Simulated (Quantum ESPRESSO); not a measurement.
BeB:

```
CELL_PARAMETERS angstrom
0.00000 1.96664 1.96664
1.96664 0.00000 1.96664
1.96664 1.96664 0.00000
ATOMIC_POSITIONS crystal
Be 0.00000 0.00000 0.00000
B 0.25000 0.25000 0.25000
```

The cell was built by a generator and needn't be a form met in nature.

Base run:

| Quantity | Value |
| --- | --- |
| Program | Quantum ESPRESSO 7.5 |
| Functional | PBE |
| Potentials or basis | SSSP 1.3 efficiency PBE |
| Cutoff | 748 eV |
| Density cutoff | 5987 eV |
| k mesh | 12 × 12 × 12 |
| Occupations | fermi-dirac, width 0.05 eV |
| Spin | no spin polarisation |

Its results: band gap on the k mesh none (metal or under the smearing width); pressure 62.1 GPa.

Task: The run is repeated on the same cell with these changes: functional from PBE to OLYP; occupations from fermi-dirac, width 0.05 eV to fermi-dirac, width 0.2 eV. What comes out?

Result: Band gap on the k mesh none (metal or under the smearing width); pressure 60.8 GPa.

Caveats: the pressure on the cell as given is tens of GPa; the potentials were made for another functional, which shifts forces and pressure (some runs).

Wall times with 2 atoms in the input: PBE single point, 2.7 s; OLYP band structure, 4 s. They ran on one thread of AMD EPYC 9R45 (Zen 5). Each time covers all that its run computed. The hosts were shared with other jobs, which can slow a run.
